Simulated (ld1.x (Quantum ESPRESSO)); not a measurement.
# An ultrasoft potential for Ge, from input to tests

Aim: build the potential from the settings below, then test how well it stands in for the atom: other configurations, scattering, ghost states and the plane-wave cutoff that it needs.

Program: ld1.x (Quantum ESPRESSO) 7.5. Reference atom: PBE, scalar-relativistic, spherical and spin-unpolarised. All values are calculated.

**1. The atom and the settings**

The settings as typed:

- element: germanium (Ge, Z = 32)
- type: ultrasoft
- frozen core: [Ne] 3s2
- valence charge: 20
- reference configuration: 3p6 3d10 4s2 4p2
- partial waves: 4s (bound): rcut 1.20, rcutus 1.60 bohr; 4s channel at -0.55 Ry: rcut 1.20, rcutus 1.60 bohr; 3p (bound): rcut 1.20, rcutus 1.40 bohr; 4p (bound): rcut 1.20, rcutus 1.40 bohr; 3d (bound): rcut 0.75, rcutus 0.90 bohr; 3d channel at -1.45 Ry: rcut 0.75, rcutus 0.90 bohr
- local potential: all-electron potential smoothed inside 1.15 bohr (lloc = -1)
- core correction: a·sin(br)/r model core, default radius (core density twice the valence density)
- augmentation charge: PSQ, radius 0.75 bohr

The outer shells as boxes (Hund's rule for the drawing; the calculation is spin-unpolarised):

```
[Ne] core
3s [↑↓]
3p [↑↓][↑↓][↑↓]
3d [↑↓][↑↓][↑↓][↑↓][↑↓]
4s [↑↓]
4p [↑ ][↑ ][  ]
```

**2. The generation run**

The input, Ge.in:

```
 &input
   title='Ge', zed=32., rel=1, dft='PBE', iswitch=3,
   config='[Ar] 3d10 4s2 4p2',
   nld=3, rlderiv=1.75, eminld=-10.0, emaxld=5.0, deld=0.04
 /
 &inputp
   pseudotype=3, tm=.true., lloc=-1, rcloc=1.15,
   nlcc=.true.,
   which_augfun='PSQ', rmatch_augfun=0.75,
   file_pseudopw='Ge.UPF', file_wfcaegen='ae.wfc', file_wfcncgen='nc.wfc', file_beta='beta', file_chi='chi', file_wfcusgen='us.wfc'
 /
6
4S  1  0   2.00   0.00  1.20  1.60  0.0
4S  1  0   0.00  -0.55  1.20  1.60  0.0
3P  2  1   6.00   0.00  1.20  1.40  0.0
4P  3  1   2.00   0.00  1.20  1.40  0.0
3D  3  2  10.00   0.00  0.75  0.90  0.0
3D  3  2   0.00  -1.45  0.75  0.90  0.0
 &test
   configts(1)='3p6 3d10 4s2 4p2'
 /
```

Launch:

```
$ ld1.x < Ge.in > Ge.out
```

The output, Ge.out (without the banner and most projector matrices):

```text
     Program LD1 v.7.5
     --------------------------- All-electron run ----------------------------

     Ge
     scalar relativistic calculation

     atomic number is 32.00
     dft =PBE   lsd =0 sic =0 latt =0  beta=0.20 tr2=1.0E-14
     Exchange-correlation= PBE
                           (   1   4   3   4   0   0   0)
     mesh =1207 r(mesh) = 100.41023 a.u. xmin = -7.00 dx = 0.01250
     1 Ry =  13.60569312 eV, c = 137.03599908

     n l     nl                  e(Ry)          e(Ha)          e(eV)
     1 0     1S 1( 2.00)      -805.6314      -402.8157    -10961.1741
     2 0     2S 1( 2.00)      -100.8250       -50.4125     -1371.7939
     2 1     2P 1( 6.00)       -88.1036       -44.0518     -1198.7111
     3 0     3S 1( 2.00)       -12.3839        -6.1919      -168.4909
     3 1     3P 1( 6.00)        -8.4979        -4.2490      -115.6205
     3 2     3D 1(10.00)        -2.1543        -1.0772       -29.3109
     4 0     4S 1( 2.00)        -0.8622        -0.4311       -11.7311
     4 1     4P 1( 2.00)        -0.2863        -0.1431        -3.8953

     final scf error:  3.0E-15 reached in  36 iterations

     Etot =   -4197.669992 Ry,   -2098.834996 Ha,  -57112.209742 eV

     Ekin =    4273.695468 Ry,    2136.847734 Ha,   58146.589038 eV
     Encl =  -10116.689522 Ry,   -5058.344761 Ha, -137644.573051 eV
     Eh   =    1804.321722 Ry,     902.160861 Ha,   24549.047641 eV
     Exc  =    -158.997660 Ry,     -79.498830 Ha,   -2163.273369 eV

     normalization and overlap integrals

     s(1S/1S) =  1.000000  <r> =   0.0470  <r2> =    0.0030  r(max) =   0.0309
     s(2S/2S) =  1.000000  <r> =   0.2100  <r2> =    0.0520  r(max) =   0.1754
     s(2P/2P) =  1.000000  <r> =   0.1837  <r2> =    0.0414  r(max) =   0.1418
     s(3S/3S) =  1.000000  <r> =   0.6242  <r2> =    0.4495  r(max) =   0.5402
     s(3P/3P) =  1.000000  <r> =   0.6470  <r2> =    0.4929  r(max) =   0.5402
     s(3D/3D) =  1.000000  <r> =   0.7365  <r2> =    0.6969  r(max) =   0.5012
     s(4S/4S) =  1.000000  <r> =   2.1162  <r2> =    5.1841  r(max) =   1.7494
     s(4P/4P) =  1.000000  <r> =   2.8993  <r2> =   10.0650  r(max) =   2.2184

     ------------------------ End of All-electron run ------------------------

     --------------------- Generating US pseudopotential ---------------------

      Generating local potential from pseudized AE potential:
      Matching radius rcloc =   1.1500

      Local pseudo, rcloc= 1.144 Estimated cut-off energy=    18.85 Ry

      Computing core charge for nlcc:

       r > 0.28 : true rho core
       r < 0.28 : rho core = a sin(br)/r    a= 104.70  b=   9.12

      Integrated core pseudo-charge :   6.42
      Wfc-us  4S rcutus= 1.583  Estimated cut-off energy=    17.13 Ry
      Wfc-us  4S rcutus= 1.583  Estimated cut-off energy=    17.52 Ry
      Wfc-us  3P rcutus= 1.397  Estimated cut-off energy=    45.16 Ry
      Wfc-us  4P rcutus= 1.397  Estimated cut-off energy=    34.93 Ry
      Wfc-us  3D rcutus= 0.891  Estimated cut-off energy=   145.49 Ry
      Wfc-us  3D rcutus= 0.891  Estimated cut-off energy=   149.26 Ry

     Q pseudized with Bessel functions
     Expected ecutrho=     761.9998 due to l1=  2   l2=  2

     ------------------- End of pseudopotential generation -------------------

     [... the all-electron block is printed once more ...]


     Computing logarithmic derivative in   1.76039
     Computing logarithmic derivative in   1.76039
     Computing the partial wave expansion
     R is outside the sphere for l=    0 j= 0.00
     R is outside the sphere for l=    0 j= 0.00
     R is outside the sphere for l=    1 j= 0.00
     R is outside the sphere for l=    1 j= 0.00
     R is outside the sphere for l=    2 j= 0.00
     R is outside the sphere for l=    2 j= 0.00

     ---------------------- Testing the pseudopotential ----------------------

     Ge
     scalar relativistic calculation

     atomic number is 32.00   valence charge is 20.00
     dft =PBE   lsd =0 sic =0 latt =0  beta=0.20 tr2=1.0E-14
     mesh =1207 r(mesh) = 100.41023 xmin = -7.00 dx = 0.01250

     n l     nl             e AE (Ry)        e PS (Ry)    De AE-PS (Ry)
     2 1     3P   1( 6.00)       -8.49795       -8.49790       -0.00005
     3 2     3D   1(10.00)       -2.15431       -2.15428       -0.00003
     1 0     4S   1( 2.00)       -0.86222       -0.86221       -0.00001
     3 1     4P   1( 2.00)       -0.28630       -0.28629       -0.00001

     eps = 7.4E-15  iter =  8

     Etot =   -4197.669992 Ry,   -2098.834996 Ha,  -57112.209742 eV
     Etotps =  -490.965611 Ry,    -245.482806 Ha,   -6679.927438 eV

     Ekin =     150.317884 Ry,      75.158942 Ha,    2045.178998 eV
     Encl =    -987.282621 Ry,    -493.641310 Ha,  -13432.664362 eV
     Ehrt =     400.670921 Ry,     200.335461 Ha,    5451.405597 eV
     Ecxc =     -75.234867 Ry,     -37.617434 Ha,   -1023.622514 eV
     (Ecc =     -25.440035 Ry,     -12.720018 Ha,    -346.129310 eV)
     Epseu=      20.563072 Ry,      10.281536 Ha,     279.774843 eV

     ---------------------- End of pseudopotential test ----------------------
```

Wall time 2 s (1 thread of Neoverse-V1, shared host). (Generation and the later configuration tests together.)

All-electron and pseudo partial waves u(r) = r·R(r), from the program's wave files:

```
r (bohr)    4s AE   4s PS
   0.080   0.0868  0.0214
   0.160   0.2036  0.0438
   0.240   0.0269  0.0683
   0.320  -0.1863  0.0956
   0.400  -0.3164  0.1265
   0.480  -0.3461  0.1613
   0.560  -0.2976  0.2003
   0.640  -0.2000  0.2434
   0.720  -0.0776  0.2900
   0.800   0.0524  0.3397
   0.880   0.1790  0.3914
   0.960   0.2959  0.4441
   1.040   0.3994  0.4965
   1.120   0.4885  0.5472
   1.200   0.5628  0.5950
   1.280   0.6232  0.6384
   1.360   0.6705  0.6763
   1.440   0.7062  0.7077
   1.520   0.7316  0.7317
   1.600   0.7479  0.7479
   1.680   0.7564  0.7564
   1.760   0.7581  0.7581
   1.840   0.7541  0.7541
   1.920   0.7452  0.7452
   2.000   0.7324  0.7324
   2.080   0.7162  0.7162
```

[end of part 1 of 2]
